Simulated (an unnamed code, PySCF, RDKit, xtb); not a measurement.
# SiTeO2: a search for the lowest isomer, part 2 of 2

Given the formula SiTeO2 and nothing else, which arrangement of the atoms is the most stable in the gas at 298.15 K, and what are its properties?

xtb, the unnamed code and PySCF; isolated molecules. The steps go on from the part before.

**13. Frequencies after a tight-binding relaxation (GFN2-xTB)**

Input file start.xyz:

```xyz
4
c747a
O     -3.673027     2.806898    -2.154984
O     -2.254154     0.835541    -0.412348
Si    -2.558552     2.026422    -1.474185
Te    -0.255237     1.498949    -1.040224
```

On the command line:

```bash
$ xtb start.xyz --gfn 2 --ohess tight
```

The log of the run, cut to the lines that bear on the results:

```text
* xtb version 6.7.1
[...]
          :  # basis functions                  28          :
[...]
          :  # electrons                        22          :
[...]
          :  Hamiltonian                  GFN2-xTB          :
[...]
          :  net charge                          0          :
          :  unpaired electrons                  0          :
[...]
   *** convergence criteria satisfied after 16 iterations ***
[...]
   *** GEOMETRY OPTIMIZATION CONVERGED AFTER 12 ITERATIONS ***
[...]
   *** convergence criteria satisfied after 3 iterations ***
[...]
         ::                     SUMMARY                     ::
         :::::::::::::::::::::::::::::::::::::::::::::::::::::
         :: total energy             -13.012286976982 Eh    ::
         :: gradient norm              0.000056534805 Eh/a0 ::
         :: HOMO-LUMO gap              1.977273901199 eV    ::
         ::.................................................::
         :: SCC energy               -13.081735108866 Eh    ::
         :: -> isotropic ES            0.048216225736 Eh    ::
         :: -> anisotropic ES          0.008914463440 Eh    ::
         :: -> anisotropic XC         -0.021095287530 Eh    ::
         :: -> dispersion             -0.003198441011 Eh    ::
         :: repulsion energy           0.069448131885 Eh    ::
         :: add. restraining           0.000000000000 Eh    ::
         :: total charge              -0.000000000000 e     ::
         :::::::::::::::::::::::::::::::::::::::::::::::::::::
[...]
        11        2.0000           -0.3967468             -10.7960 (HOMO)
        12                         -0.3240831              -8.8188 (LUMO)
[...]
     #   Z          covCN         q      C6AA      α(0)
     1   8          0.771    -0.303    19.875     5.975
     2   8          1.412    -0.340    19.978     6.020
     3  14          2.462     0.557   173.315    28.790
     4  52          1.561     0.086   415.819    37.743
[...]
molecular dipole:
                 x           y           z       tot (Debye)
 q only:        0.730       0.165      -0.160
   full:        0.791       0.046      -0.055       2.018
molecular quadrupole (traceless):
[...]
          | TOTAL ENERGY              -13.012286976979 Eh   |
          | TOTAL ENTHALPY            -12.998458313380 Eh   |
          | TOTAL FREE ENERGY         -13.034393790949 Eh   |
          | GRADIENT NORM               0.000056908686 Eh/α |
[...]
```

**14. Electronic excitations (TD-PBE0/def2-SVPD)**

An in-house driver calls PySCF's response routines at TD-PBE0/def2-SVPD; it has no typed input.

The log of the run:

```text
coarse grid: 24800 points
cycle   1  E = -703.9943937928  dE = -2.414e+01  |g| = 3.205e+00  |ddm| = 1.116e+01
cycle   2  E = -683.9087770432  dE =  2.009e+01  |g| = 7.705e+00  |ddm| = 1.497e+01
cycle   3  E = -705.4140373646  dE = -2.151e+01  |g| = 2.354e+00  |ddm| = 1.060e+01
cycle   4  E = -704.8691413881  dE =  5.449e-01  |g| = 2.938e+00  |ddm| = 4.874e+00
cycle   5  E = -707.4698311495  dE = -2.601e+00  |g| = 3.342e-01  |ddm| = 2.748e+00
cycle   6  E = -707.4891013355  dE = -1.927e-02  |g| = 1.914e-01  |ddm| = 8.630e-01
cycle   7  E = -707.4992697141  dE = -1.017e-02  |g| = 2.861e-02  |ddm| = 3.601e-01
cycle   8  E = -707.4993674013  dE = -9.769e-05  |g| = 2.434e-02  |ddm| = 5.202e-02
cycle   9  E = -707.4994892187  dE = -1.218e-04  |g| = 4.458e-03  |ddm| = 2.766e-02
cycle  10  E = -707.4994944635  dE = -5.245e-06  |g| = 1.938e-03  |ddm| = 7.720e-03
final grid: 48392 points
cycle  11  E = -707.4994878398  dE =  5.644e-06  |g| = 5.177e-03  |ddm| = 8.379e-03
cycle  12  E = -707.4994441183  dE =  4.372e-05  |g| = 1.462e-02  |ddm| = 1.933e-02
cycle  13  E = -707.4994945579  dE = -5.044e-05  |g| = 5.064e-04  |ddm| = 1.342e-02
cycle  14  E = -707.4994946547  dE = -9.677e-08  |g| = 9.400e-05  |ddm| = 1.002e-03
cycle  15  E = -707.4994946564  dE = -1.717e-09  |g| = 4.356e-05  |ddm| = 1.096e-04
cycle  16  E = -707.4994946568  dE = -4.121e-10  |g| = 7.044e-06  |ddm| = 5.020e-05
converged SCF energy = -707.4994946568

Static polarisability (au): isotropic 68.995, principal 55.058 56.115 95.811

Singlet excitations
state   eV       nm        f      main configurations
  1   1.4815    836.9   0.00000   H->L 1.00
  2   3.0347    408.6   0.01223   H-1->L 0.96
  3   3.8800    319.5   0.00003   H-2->L 0.88, H->L+1 0.09
  4   4.0566    305.6   0.00968   H->L+1 0.91, H-2->L 0.09
  5   4.2438    292.2   0.00079   H-3->L 0.87
  6   4.9913    248.4   0.00352   H->L+2 0.78, H-1->L+1 0.17
  7   5.4444    227.7   0.00562   H-5->L 0.93
  8   5.5098    225.0   0.02420   H-4->L 0.48, H-1->L+1 0.39

Triplet excitations (Tamm-Dancoff, eV): 0.8152 2.1239 3.5848
```

The roots found:

| excited state | energy (eV) | strength |
| --- | --- | --- |
| 1 | 1.482 | 0.0000 |
| 2 | 3.035 | 0.0122 |
| 3 | 3.880 | 0.0000 |
| 4 | 4.057 | 0.0097 |
| 5 | 4.244 | 0.0008 |
| 6 | 4.991 | 0.0035 |
| 7 | 5.444 | 0.0056 |
| 8 | 5.510 | 0.0242 |

**15. The cation at the same geometry (PBE0/def2-TZVPD)**

Input file input.yaml:

```yaml
crystal:
  periodic: [false, false, false]
  atoms:
    - symbol: O
      position_ang: [-3.673027, 2.806898, -2.154984]
    - symbol: O
      position_ang: [-2.254154, 0.835541, -0.412348]
    - symbol: Si
      position_ang: [-2.558552, 2.026422, -1.474185]
    - symbol: Te
      position_ang: [-0.255237, 1.498949, -1.040224]
basis:
  gaussian:
    orbitals: def2-TZVPD
total_charge: 1
magnetization:
  spin_polarized: true
  initial_magnetization: 1
hamiltonian:
  xc: pbe0
```

On the command line:

```bash
$ dft run input.yaml --threads 1 --pin off --max-ram 2610MiB --events-out events.jsonl --progress --plain --runs-dir runs
```

The log of the run:

```text
Warning: RAYON_NUM_THREADS=1 ignored (pool sized by the plan → 1); use --threads N
[... 2 set-up lines as earlier in the session ...]
  parameter a = 0.25
  parameter kappa = 0.804
  parameter beta = 0.06672455060314922
  exchange = (1 - a)*pbe_x(kappa = kappa, mu = beta*pi^2/3) + a*exact_x
  correlation = pbe_c(beta = beta)
1141 factors; their error is unknown
mean field evaluation 1: about -19214.7437 eV, gradient 9.3e1 eV
mean field evaluation 2: about -18720.8382 eV, gradient 2.5e2 eV
mean field evaluation 4: about -19148.4465 eV, gradient 1.1e2 eV
mean field evaluation 8: about -19250.4515 eV, gradient 8.1e-1 eV
mean field evaluation 16: about -19250.6299 eV, gradient 2.0e-2 eV
mean field evaluation 32: about -19250.4151 eV, gradient 1.5e0 eV
mean field -19250.62988916 eV, -707.4475998809 hartree, gradient 1.1e-5 eV, S^2 0.762213; 2 other end points of the search recorded, 0 dependent functions left out
reference -19250.62992896 eV, -707.4476013435 hartree; 27, 26 occupied and 155, 156 virtual orbitals, 1141 factors
Total energy: -19250.62992896 eV, -707.4476013435 hartree
```

Run time: 17 s. Hardware: 1 thread of Arm Neoverse V2, shared host; peak memory 0.5 GiB.

Difference from the parent: 9.49 eV.

**16. The anion at the same geometry (PBE0/def2-TZVPD)**

Input file input.yaml:

```yaml
crystal:
  periodic: [false, false, false]
  atoms:
    - {symbol: O, position_ang: [-3.673027, 2.806898, -2.154984]}
    - {symbol: O, position_ang: [-2.254154, 0.835541, -0.412348]}
    - {symbol: Si, position_ang: [-2.558552, 2.026422, -1.474185]}
    - {symbol: Te, position_ang: [-0.255237, 1.498949, -1.040224]}
basis:
  gaussian: {orbitals: def2-TZVPD}
total_charge: -1
magnetization: {spin_polarized: true, initial_magnetization: 1}
hamiltonian: {xc: {name: PBE0}}
scf: {lower_state_search: off}
```

On the command line:

```bash
$ dft run input.yaml --threads 1 --pin off --max-ram 2610MiB --events-out events.jsonl --progress --plain --runs-dir runs
```

The log of the run, cut to the lines that bear on the results:

```text
Warning: RAYON_NUM_THREADS=1 ignored (pool sized by the plan → 1); use --threads N
[... 2 set-up lines as earlier in the session ...]
[...]
1141 factors; their error is unknown
[...]
mean field -19262.54618601 eV, -707.8855157133 hartree, gradient 5.8e-6 eV, S^2 0.753977; 0 other end points of the search recorded, 0 dependent functions left out
reference -19262.54622872 eV, -707.8855172827 hartree; 28, 27 occupied and 154, 155 virtual orbitals, 1141 factors
Total energy: -19262.54622872 eV, -707.8855172827 hartree
Checks for a lower state left out: stability, starts, cluster_reference, orbital_swaps, neighbouring_geometries, increment
```

It took 9.6 s on 1 thread of Arm Neoverse V2, shared host.

Parent less the species with the added electron: 2.42 eV.

**17. The triplet at the same geometry (PBE0/def2-TZVPD)**

Changes to input.yaml since step 16:

```diff
@@ -8,6 +8,8 @@
 basis:
-  gaussian: {orbitals: def2-TZVPD}
-total_charge: -1
-magnetization: {spin_polarized: true, initial_magnetization: 1}
-hamiltonian: {xc: {name: PBE0}}
-scf: {lower_state_search: off}
+  gaussian:
+    orbitals: def2-TZVPD
+magnetization:
+  spin_polarized: true
+  initial_magnetization: 2
+hamiltonian:
+  xc: {name: PBE0}
```

On the command line:

```bash
$ dft run input.yaml --threads 1 --pin off --max-ram 2610MiB --events-out events.jsonl --progress --plain --runs-dir runs
```

The log of the run, cut to the lines that bear on the results:

```text
Warning: RAYON_NUM_THREADS=1 ignored (pool sized by the plan → 1); use --threads N
[... 7 set-up lines as earlier in the session ...]
1141 factors; their error is unknown
mean field evaluation 1: about -19243.9600 eV, gradient 6.3e1 eV
mean field evaluation 2: about -19010.6994 eV, gradient 1.8e2 eV
mean field evaluation 4: about -19236.4303 eV, gradient 6.5e1 eV
mean field evaluation 8: about -19259.0813 eV, gradient 4.6e-1 eV
mean field evaluation 16: about -19259.2593 eV, gradient 3.8e-3 eV
mean field -19259.25927365 eV, -707.7647239117 hartree, gradient 5.4e-5 eV, S^2 2.010744; 2 other end points of the search recorded, 0 dependent functions left out
reference -19259.25931483 eV, -707.7647254253 hartree; 28, 26 occupied and 154, 156 virtual orbitals, 1141 factors
Total energy: -19259.25931483 eV, -707.7647254253 hartree
```

Run time: 14 s. Hardware: 1 thread of Arm Neoverse V2, shared host; peak memory 0.5 GiB.

It lies 0.87 eV above the singlet.

**18. Stability of the closed-shell solution (PBE0/def2-SVP)**

Changes to start.xyz since step 13:

```diff
@@ -1,3 +1,3 @@
 4
-c747a
+
 O     -3.673027     2.806898    -2.154984
```

Input file job.py:

```python
# O=[Si]1O[Te]1
from pyscf import gto, dft

system = gto.M(
    atom='start.xyz',
    max_memory=1860,
    basis='def2-svp',
    charge=0,
    verbose=3,
    ecp={'Te': 'def2-svp'},
)

mf = dft.RKS(system, xc='pbe0')
mf = mf.density_fit(auxbasis='def2-universal-jkfit')
mf.grids.level = 3
mf.max_cycle = 100
mf.kernel()
if not mf.converged:
    mf = mf.newton().run(mf.mo_coeff, mf.mo_occ)

etot = mf.e_tot
print(f'total energy: {etot:.8f} hartree')
mo_i, mo_e, stable_i, stable_e = mf.stability(internal=True, external=True, return_status=True)
print('stable: internal', stable_i, 'external', stable_e)
```

On the command line:

```bash
$ OMP_NUM_THREADS=1 python job.py
```

The log of the run:

```text
converged SCF energy = -707.477478522662
total energy: -707.47747852 hartree
<class 'pyscf.df.df_jk.DFRKS'> wavefunction is stable in the internal stability analysis
<class 'pyscf.df.df_jk.DFRKS'> wavefunction is stable in the real -> complex stability analysis
<class 'pyscf.df.df_jk.DFRKS'> wavefunction is stable in the RHF/RKS -> UHF/UKS stability analysis
stable: internal True external True
```

**19. Summary of results**

This closing draws on all 2 parts.

| quantity | value |
| --- | --- |
| lowest structure found | O=[Si]1O[Te]1, singlet, Cs |
| next finalist | [O]1[Si][O][Te]1 ‡, singlet, 0.9 kcal/mol higher in G |
| share at equilibrium, among the finalists | 81.5 % |
| funnel | 12 starts, 6 minima at GFN2-xTB, 6 screening runs, 3 relaxed, 3 ranked |
| harmonic wavenumbers, lowest and highest (PBE0-D3(BJ)/def2-SVP) | 210 and 1323 cm⁻¹ |
| rotational constants, same geometry | 0.4294, 0.05496, 0.04872 cm⁻¹ |
| dipole moment (PBE0/def2-TZVPD) | 4.11 D |
| HOMO energy (PBE0/def2-TZVPD) | -7.36 eV |
| LUMO energy (PBE0/def2-TZVPD) | -4.29 eV |
| HOMO–LUMO gap (PBE0/def2-TZVPD) | 3.08 eV |
| lowest excitation (TD-PBE0/def2-SVPD) | 1.48 eV (f = 0.000) |
| strongest of the states computed, same level | 5.51 eV (f = 0.024) |
| lowest triplet excitation, same level, Tamm-Dancoff | 0.82 eV |
| vertical ionisation energy | 9.49 eV |
| vertical electron affinity | 2.42 eV |
| vertical triplet less singlet | +0.87 eV |

In words: `O=[Si]1O[Te]1` comes out lowest. Its margin of 0.9 kcal/mol is inside the likely error of PBE0-D3(BJ)/def2-SVP with harmonic terms (about 3 kcal/mol), so the order of the first two is not settled. A large T1 diagnostic among the finalists warns that one reference determinant may not suffice. It concerns: the winner. Spin-orbit coupling, which matters for elements this heavy, is left out. Lowest found is not proven lowest: the search is finite, and each finalist counts with one conformer.

‡ marks the bonded skeleton alone, with all bonds drawn single: no Lewis structure was assigned that passes a check against the bond lengths.
